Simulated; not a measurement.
# NaCrO2: the cost of one run

Method: DFT PBE+U (U_eff = 3.7 eV on Cr 3d), scalar-relativistic, plane waves, PAW.

## 1. The structure to begin with

Symmetry: R-3m, No. 166, trigonal system. Conventional cell: a = 3.036 Å, b = 3.036 Å, c = 16.039 Å, α = 90.00°, β = 90.00°, γ = 120.00°. Na (site symmetry -3m) has 6 O at 2.39 Å as nearest neighbours. Around Cr (site symmetry -3m) lie 6 O at 2.04 Å. O (site symmetry 3m) is surrounded by 3 Cr at 2.04 Å and 3 Na at 2.39 Å.

Coordinates:

```
CELL_PARAMETERS angstrom
1.51811 0.87648 5.34641
-1.51811 0.87648 5.34641
0.00000 -1.75297 5.34641
ATOMIC_POSITIONS crystal
Na 0.50000 0.50000 0.50000
Cr 0.00000 0.00000 0.00000
O 0.26791 0.26791 0.26791
O 0.73209 0.73209 0.73209
```

An earlier run at PBE+U (U_eff = 3.7 eV on Cr 3d) left this cell at 10.671 Å³/atom and 0.00 GPa (10×10×10 mesh).

## 2. Field gradients and densities at the nuclei

input.yaml

```yaml
crystal:
  lattice:
    - [1.5181126265, 0.8764827336, 5.3464055123]
    - [-1.5181126265, 0.8764827336, 5.3464055123]
    - [0.0, -1.7529654672, 5.3464055123]
  atoms:
    - { symbol: Na, position: [0.5, 0.5, 0.5] }
    - { symbol: Cr, position: [0.0, 0.0, 0.0], spin: 2.8 }
    - { symbol: O, position: [0.2679057491, 0.2679057491, 0.2679057491] }
    - { symbol: O, position: [0.7320942509, 0.7320942509, 0.7320942509] }
basis:
  ecutwfc: 420
  ecutrho_ratio: 4
kpoints:
  mp_grid: { grid: [10, 10, 10] }
hamiltonian:
  xc: pbe
  hubbard: { sites: [{ species: Cr, l: d, u_eff: 3.7 }] }
scf:
  occupations: { method: gaussian, width: 0.05 }
  lower_state_search: "off"
output:
  forces: true
  stress: true
  eigenvalues: true
  populations: true
  hubbard: { sites: [{ species: Cr, l: d }] }
  efg:
    contact_densities: true
    quadrupole_moments_barn: { Cr: -0.15, O: -0.02558, Na: 0.104 }
magnetization:
  spin_polarized: true
checkpoint:
  read: start.run
  write: ck
  compress: false
  write_wavefunctions: false
  write_every: 100000
```

It reads its starting density from start.run, saved by an earlier run on this cell.

Started as:

```sh
dft run input.yaml --threads 4 --pin off --max-ram 10240MiB --backend cpu --events-out ev --progress --plain --runs-dir out
```

**Question.** How long does this run take on 4 threads of Intel Xeon at 2.50GHz (Skylake/Cascade Lake), shared host, and how much memory does it need?

About 9.5 s, with a peak of 0.6 GiB.
